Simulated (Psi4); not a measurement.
# C2H2N2Si (SMILES N#C[SiH2]C#N): a chain of runs

Aim: a series of 10 runs (PBE-D4/def2-SVP, PBE0-D4/def2-TZVP, PBE-D4/def2-TZVPP, r2SCAN-D4/def2-TZVPP, B3LYP-D4/def2-TZVPP, PBE0-D4/def2-TZVPP, wB97M-V/def2-TZVPP, CCSD(T)/def2-TZVPP, and more) of C2H2N2Si. 

The calculation is run with Psi4 1.11.

## 1. The structure to begin with

C2H2N2Si has 7 atoms, charge 0, and is taken as a singlet. As SMILES, `N#C[SiH2]C#N`. The shape is that of a GFN2-xTB, rattled optimisation. The run starts from this shape.

Bond lengths: N1–C2 1.275 Å, C2–Si3 1.815 Å, Si3–C4 1.918 Å, C4–N5 1.168 Å, Si3–H6 1.420 Å, Si3–H7 1.487 Å. Angles: N1–C2–Si3 174.6°, C2–Si3–C4 100.4°, Si3–C4–N5 173.7°, C2–Si3–H6 114.3°, C2–Si3–H7 104.6°, C4–Si3–H6 108.3°, C4–Si3–H7 108.9°, H6–Si3–H7 118.8°.

## 2. A geometry optimisation at PBE-D4/def2-SVP (density fitting) (run 1)

The input, c2h2n2si.dat:

```
memory 3.3 GB

molecule m {
  N      0.012587    -2.513884     1.076164
  C      0.241915    -1.339778     0.635200
  Si     0.538583     0.387818     0.166284
  C     -1.003007     0.717911    -0.926836
  N     -1.917541     1.043920    -1.575742
  H      0.517287     1.300207     1.254422
  H      1.743281     0.338745    -0.703383
  units angstrom
  symmetry c1
}

set globals {
  basis                   def2-SVP
  scf_type                df
  geom_maxiter            40
  max_force_g_convergence 0.0005
  opt_coordinates         both
}

optimize("pbe-d4")
```

Started as:

```
psi4 c2h2n2si.dat c2h2n2si.out -n 2
```

c2h2n2si.out:

```text
Psi4 1.11 release

gradient() will perform analytic gradient computation.

   => Loading Basis Set <=

    Name: DEF2-SVP
    Role: ORBITAL
    Keyword: BASIS

   => PBE-D4(BJ,EEQ)ATM: Empirical Dispersion <=

        a1 =       0.385750
        a2 =       4.806885
       alp =      16.000000
        s6 =       1.000000
        s8 =       0.959481
        s9 =       1.000000
        ga =       3.000000
        gc =       2.000000
        wf =       6.000000

         ---------------------------------------------------------
                                   SCF
                              RKS Reference
                        2 Threads,   3147 MiB Core
         ---------------------------------------------------------

  ==> Geometry <==

    Molecular point group: c1
    Full point group: C1

    Geometry (in Angstrom), charge = 0, multiplicity = 1:

       Center              X                  Y                   Z               Mass
    ------------   -----------------  -----------------  -----------------  -----------------
         N            0.237738816495    -2.324311708441     1.140650290250    14.003074004430
         C            0.467066816495    -1.150205708441     0.699686290250    12.000000000000
         SI           0.763734816495     0.577390291559     0.230770290250    27.976926534650
         C           -0.777855183505     0.907483291559    -0.862349709750    12.000000000000
         N           -1.692389183505     1.233492291559    -1.511255709750    14.003074004430
         H            0.742438816495     1.489779291559     1.318908290250     1.007825032230
         H            1.968432816495     0.528317291559    -0.638896709750     1.007825032230

  Running in c1 symmetry.

  Rotational constants: A =      0.27405  B =      0.07788  C =      0.06207 [cm^-1]
  Rotational constants: A =   8215.83951  B =   2334.86333  C =   1860.90389 [MHz]
  Nuclear repulsion =  160.101636138300989

  Charge       = 0
  Multiplicity = 1
  Electrons    = 42
  Nalpha       = 21
  Nbeta        = 21

  ==> Algorithm <==

  SCF Algorithm Type is DF.
  DIIS enabled.
  MOM disabled.
  Fractional occupation disabled.
  Guess Type is SAD.
  Energy threshold   = 1.00e-08
  Density threshold  = 1.00e-08
  Integral threshold = 1.00e-12

  ==> Primary Basis <==

  Basis Set: DEF2-SVP
    Blend: DEF2-SVP
    Number of shells: 38
    Number of basis functions: 84
    Number of Cartesian functions: 89
    Spherical Harmonics?: true
    Max angular momentum: 2

  ==> DFT Potential <==

   => LibXC <=

    Version 7.1.2

   => Composite Functional: PBE-D4BJEEQATM <=

    PBE GGA Exchange-Correlation Functional

    Deriv               =              1
    GGA                 =           TRUE
    Meta                =          FALSE

    Exchange Hybrid     =          FALSE
    MP2 Hybrid          =          FALSE

   => Exchange Functionals <=

    1.0000     XC_GGA_X_PBE

   => Correlation Functionals <=

    1.0000     XC_GGA_C_PBE

   => LibXC Density Thresholds  <==

    XC_GGA_C_PBE:  1.00E-12
    XC_GGA_X_PBE:  1.00E-15

   => Molecular Quadrature <=

    Radial Scheme          =       TREUTLER
    Pruning Scheme         =           NONE
    Nuclear Scheme         =       TREUTLER

    Blocking Scheme        =         OCTREE
    BS radius alpha        =              1
    Pruning alpha          =              1
    Radial Points          =             75
    Spherical Points       =            302
    Total Points           =         151379
    Total Blocks           =           1202
    Max Points             =            256
    Max Functions          =             82
    Weights Tolerance      =       1.00E-15

   => Loading Basis Set <=

    Name: (DEF2-SVP AUX)
    Role: JKFIT
    Keyword: DF_BASIS_SCF

  ==> Integral Setup <==

  DFHelper Memory: AOs need 0.027 GiB; user supplied 2.032 GiB.
  SCF_SUBTYPE=INCORE selected. In-core MEM_DF algorithm will be used.
  Using in-core AOs.

  ==> MemDFJK: Density-Fitted J/K Matrices <==

    J tasked:                   Yes
    K tasked:                    No
    wK tasked:                   No
    Memory [MiB]:              2080
    Algorithm:                 Core
    Schwarz Cutoff:           1E-12
    Mask sparsity (%):       4.2800
    Fitting Condition:        1E-10

   => Auxiliary Basis Set <=

  Basis Set: (DEF2-SVP AUX)
    Blend: DEF2-UNIVERSAL-JKFIT
    Number of shells: 150
    Number of basis functions: 468
    Number of Cartesian functions: 559
    Spherical Harmonics?: true
    Max angular momentum: 4

  Cached 100.0% of DFT collocation blocks in 0.273 [GiB].

  Minimum eigenvalue in the overlap matrix is 4.1156569779E-03.
  Reciprocal condition number of the overlap matrix is 9.2575285713E-04.
    Using symmetric orthogonalization.

  ==> Pre-Iterations <==

  SCF Guess: Superposition of Atomic Densities via on-the-fly atomic UHF (no occupation information).

   -------------------------
    Irrep   Nso     Nmo
   -------------------------
     A         84      84
   -------------------------
    Total      84      84
   -------------------------

  ==> Iterations <==

                           Total Energy        Delta E     RMS |[F,P]|

   @DF-RKS iter SAD:  -474.90692141051591   -4.74907e+02   0.00000e+00
[... 3 lines left out ...]
   @DF-RKS iter   4:  -475.73378664874724   -1.91587e-01   2.48427e-03 DIIS/ADIIS
[... 3 lines left out ...]
   @DF-RKS iter   8:  -475.75506171756876   -1.56443e-05   1.72358e-05 DIIS
[... 3 lines left out ...]
   @DF-RKS iter  12:  -475.75506296019023   -1.23066e-10   3.93070e-08 DIIS
[... 35 lines left out ...]
  @DF-RKS Final Energy:  -475.75506296019688
[... 6 lines left out ...]
    DFT Exchange-Correlation Energy =     -45.6541768477685181
[... 17 lines left out ...]
 Dipole X            :         -1.3357654            2.5622349            1.2264695
[... 199 lines left out ...]
    Weights Tolerance      =       1.00E-15
[... 60 lines left out ...]
   @DF-RKS iter   2:  -475.74186868956963    2.76630e-02   3.18191e-03 DIIS/ADIIS
[... 3 lines left out ...]
   @DF-RKS iter   6:  -475.77734081909944   -6.80122e-05   9.19112e-06 DIIS
[... 3 lines left out ...]
   @DF-RKS iter  10:  -475.77734118050557   -4.85443e-11   1.67414e-08 DIIS
[... 14 lines left out ...]
  @DF-RKS Final Energy:  -475.77734118050682
[... 6 lines left out ...]
    DFT Exchange-Correlation Energy =     -45.7221961365407950
[... 17 lines left out ...]
 Dipole X            :         -1.3958264            2.5685055            1.1726791
[... 98 lines left out ...]
	                                 ==> Convergence Check <==
[... 84 lines left out ...]
    Weights Tolerance      =       1.00E-15
[... 34 lines left out ...]
   @DF-RKS iter   2:  -475.77837426311430    4.07554e-05   1.59104e-04 DIIS/ADIIS
[... 3 lines left out ...]
   @DF-RKS iter   6:  -475.77849213608022   -2.01541e-07   1.34390e-06 DIIS
[... 3 lines left out ...]
   @DF-RKS iter  10:  -475.77849214326784   -4.54747e-13   1.74231e-09 DIIS
[... 17 lines left out ...]
    Nuclear Repulsion Energy =            161.9137734131866750
[... 3 lines left out ...]
    Empirical Dispersion Energy =          -0.0053589268453623
[... 17 lines left out ...]
 Dipole Y            :         -1.1080681            1.9447312            0.8366630
[... 99 lines left out ...]
	Measures of convergence in internal coordinates in au.
[... 113 lines left out ...]
                           Total Energy        Delta E     RMS |[F,P]|
[... 4 lines left out ...]
   @DF-RKS iter   3:  -475.77907469512263   -8.30206e-05   1.05261e-04 DIIS/ADIIS
[... 3 lines left out ...]
   @DF-RKS iter   7:  -475.77911072414310   -6.40216e-09   2.13981e-07 DIIS
[... 3 lines left out ...]
  Energy and wave function converged.
[... 17 lines left out ...]
    One-Electron Energy =                -973.2913664519942358
[... 3 lines left out ...]
    VV10 Nonlocal Energy =                  0.0000000000000000
[... 17 lines left out ...]
 Dipole Z            :         -0.4105089            0.6733213            0.2628124
[... 103 lines left out ...]
	   Step    Total Energy     Delta E     Max Force     RMS Force      Max Disp      RMS Disp
[... 110 lines left out ...]
   @DF-RKS iter   0:  -475.77970417272439   -4.75780e+02   2.51272e-04
[... 3 lines left out ...]
   @DF-RKS iter   4:  -475.77925431767477   -2.09246e-06   2.00745e-06 DIIS
[... 3 lines left out ...]
   @DF-RKS iter   8:  -475.77925433205820   -6.42331e-12   1.17396e-08 DIIS
[... 14 lines left out ...]
  @DF-RKS Final Energy:  -475.77925433205843
[... 6 lines left out ...]
    DFT Exchange-Correlation Energy =     -45.7222830145883847
[... 17 lines left out ...]
 Dipole X            :         -1.5190173            2.5917728            1.0727555
[... 98 lines left out ...]
	                                 ==> Convergence Check <==
[... 84 lines left out ...]
    Weights Tolerance      =       1.00E-15
[... 23 lines left out ...]
   @DF-RKS iter   2:  -475.77932564974617    6.34147e-06   5.02417e-05 DIIS
[... 3 lines left out ...]
   @DF-RKS iter   6:  -475.77933453532688   -2.13939e-08   2.59439e-07 DIIS
[... 30 lines left out ...]
    Final Occupation by Irrep:
[... 11 lines left out ...]
    Two-Electron Energy =                 380.9449256646755089
[... 3 lines left out ...]
    Total Energy =                       -475.7793345355844963
[... 1 line left out ...]
Computation Completed

Properties will be evaluated at   0.000000,   0.000000,   0.000000 [a0]

Properties computed using the SCF density matrix

 Multipole Moments:

 ------------------------------------------------------------------------------------
     Multipole            Electronic (a.u.)      Nuclear  (a.u.)        Total (a.u.)
 ------------------------------------------------------------------------------------

 L = 1.  Multiply by 2.5417464519 to convert [e a0] to [Debye]
 Dipole X            :         -1.5247559            2.5930271            1.0682712
 Dipole Y            :         -1.1637502            1.9506303            0.7868801
 Dipole Z            :         -0.4034686            0.6667957            0.2633271
 Magnitude           :                                                    1.3526732

 ------------------------------------------------------------------------------------

	total time  =          4 seconds =       0.07 minutes

         ------------------------------------------------------------
                                   SCF GRAD
         ------------------------------------------------------------

  ==> Geometry <==

    Molecular point group: c1
    Full point group: C1

    Geometry (in Angstrom), charge = 0, multiplicity = 1:

       Center              X                  Y                   Z               Mass
    ------------   -----------------  -----------------  -----------------  -----------------
         N            0.282565048291    -2.290163544991     1.169754711824    14.003074004430
         C            0.454036158954    -1.193983391354     0.787942164431    12.000000000000
         SI           0.724529280269     0.539367470967     0.182193556666    27.976926534650
         C           -0.746517077246     0.970970589660    -0.864074542336    12.000000000000
         N           -1.677017845841     1.255045196495    -1.519328182260    14.003074004430
         H            0.775014896109     1.472361091674     1.348153317437     1.007825032230
         H            1.969801123055     0.592628644326    -0.642201452107     1.007825032230

  Nuclear repulsion =  161.591392766192541

   => Molecular Quadrature <=

    Radial Scheme          =       TREUTLER
    Pruning Scheme         =           NONE
    Nuclear Scheme         =       TREUTLER

    Blocking Scheme        =         OCTREE
    BS radius alpha        =              1
    Pruning alpha          =              1
    Radial Points          =             75
    Spherical Points       =            302
    Total Points           =         151357
    Total Blocks           =           1185
    Max Points             =            256
    Max Functions          =             82
    Weights Tolerance      =       1.00E-15

  -Total Gradient:
     Atom            X                  Y                   Z
    ------   -----------------  -----------------  -----------------
       1       -0.000401403727    -0.000654742385     0.000023074293
       2       -0.000087860621     0.000549393577    -0.000110797510
       3        0.000457144273    -0.000302173027    -0.000451014864
       4       -0.000524083183    -0.000044622936     0.000218068359
       5        0.000025592460    -0.000196359855     0.000201019511
       6       -0.000093814838     0.000251925734    -0.000229761543
       7        0.000427610851     0.000251438028     0.000301584291

	total time  =          1 seconds =       0.02 minutes

    			-----------------------------------------

    			 OPTKING 3.0: for geometry optimizations

    			        with contributions from

    			-----------------------------------------

	                            ===> Fragment 1 <==

	 Z (Atomic Numbers)          Masses                          Geom
	       7.000000            14.003074          0.53397055 -4.32778188  2.21051604
	       6.000000            12.000000          0.85800399 -2.25630161  1.48899489
	      14.000000            27.976927          1.36916191  1.01925680  0.34429592
	       6.000000            12.000000         -1.41071282  1.83486849 -1.63286424
	       7.000000            14.003074         -3.16910444  2.37169170 -2.87111416
	       1.000000             1.007825          1.46456590  2.78235922  2.54764055
	       1.000000             1.007825          3.72238464  1.11990583 -1.21358486

	 - Coordinate -           - BOHR/RAD -       - ANG/DEG -
	 R(1,2)           =         2.217345           1.173369
	 R(2,3)           =         3.507264           1.855964
	 R(3,4)           =         3.507433           1.856054
[... 33 lines of this table left out ...]
	 l(3,4,5)         =         3.141593         180.000000

	        --- Internal Coordinate Step in ANG or DEG, aJ/ANG or AJ/DEG ---
	-------------------------------------------------------------------------------
	           Coordinate      Previous         Force          Change          New
	           ----------      --------        ------          ------        ------
	               R(1,2)       1.17337       -0.00320       -0.00036       1.17301
	               R(2,3)       1.85596        0.00042       -0.00008       1.85588
	               R(3,4)       1.85605       -0.00094        0.00023       1.85629
[... 33 lines of this table left out ...]
	             l(3,4,5)     180.00000       -0.00001       -0.02888     179.97112
	-------------------------------------------------------------------------------

	                                 ==> Convergence Check <==

	Measures of convergence in internal coordinates in au.

	Criteria marked as inactive (o), active & met (*), and active & unmet ( ).

	----------------------------------------------------------------------------------------------
	   Step    Total Energy     Delta E     Max Force     RMS Force      Max Disp      RMS Disp
	----------------------------------------------------------------------------------------------
	  Convergence Criteria              o    5.00e-04 *             o             o             o
	----------------------------------------------------------------------------------------------
	     5    -475.77933454   -8.02e-05 o    4.04e-04 *    1.79e-04 o    4.78e-03 o    2.07e-03 o  ~
	----------------------------------------------------------------------------------------------

Next Geometry in Ang
	Fragment 1 (Ang)

	    N   0.2849287039  -2.2900652030   1.1710556799
	    C   0.4544991264  -1.1940836939   0.7889371468
	   Si   0.7233370552   0.5393535524   0.1829555302
	    C  -0.7462683773   0.9727383612  -0.8650129724
	    N  -1.6760885767   1.2564067856  -1.5215886766
	    H   0.7762483769   1.4703232879   1.3493916819
	    H   1.9672694780   0.5925693015  -0.6434748710

    Final optimized geometry and variables:
    Molecular point group: c1
    Full point group: C1

    Geometry (in Angstrom), charge = 0, multiplicity = 1:

    N            0.282565048291    -2.290163544991     1.169754711824
    C            0.454036158954    -1.193983391354     0.787942164431
    SI           0.724529280269     0.539367470967     0.182193556666
    C           -0.746517077246     0.970970589660    -0.864074542336
    N           -1.677017845841     1.255045196495    -1.519328182260
    H            0.775014896109     1.472361091674     1.348153317437
    H            1.969801123055     0.592628644326    -0.642201452107

    Psi4 run time: 0:00:40.66

[set-up sections that repeat, and orbital energies of the middle runs, are left out above]
```

Standard output:

```text
Optimizer: Optimization complete!
```

It took 43 s on 2 threads of AMD EPYC 7R43 (Zen 3), shared host; peak memory 0.59 GiB.

The path in brief:

```tsv
step	energy from the first frame kept (eV)	largest force (eV/Å)
0	0.0000	9.4173
1	-0.6062	1.2218
2	-0.6375	0.5124
3	-0.6544	0.2228
4	-0.6583	0.1476
5	-0.6605	0.0395
```

After the run. Bond lengths: N1–C2 1.173 Å, C2–Si3 1.856 Å, Si3–C4 1.856 Å, C4–N5 1.173 Å, Si3–H6 1.494 Å, Si3–H7 1.494 Å. Angles: N1–C2–Si3 179.9°, C2–Si3–C4 106.6°, Si3–C4–N5 179.4°, C2–Si3–H6 109.5°, C2–Si3–H7 109.6°, C4–Si3–H6 108.8°, C4–Si3–H7 109.9°, H6–Si3–H7 112.3°.

(Part 1 of 3 ends here.)
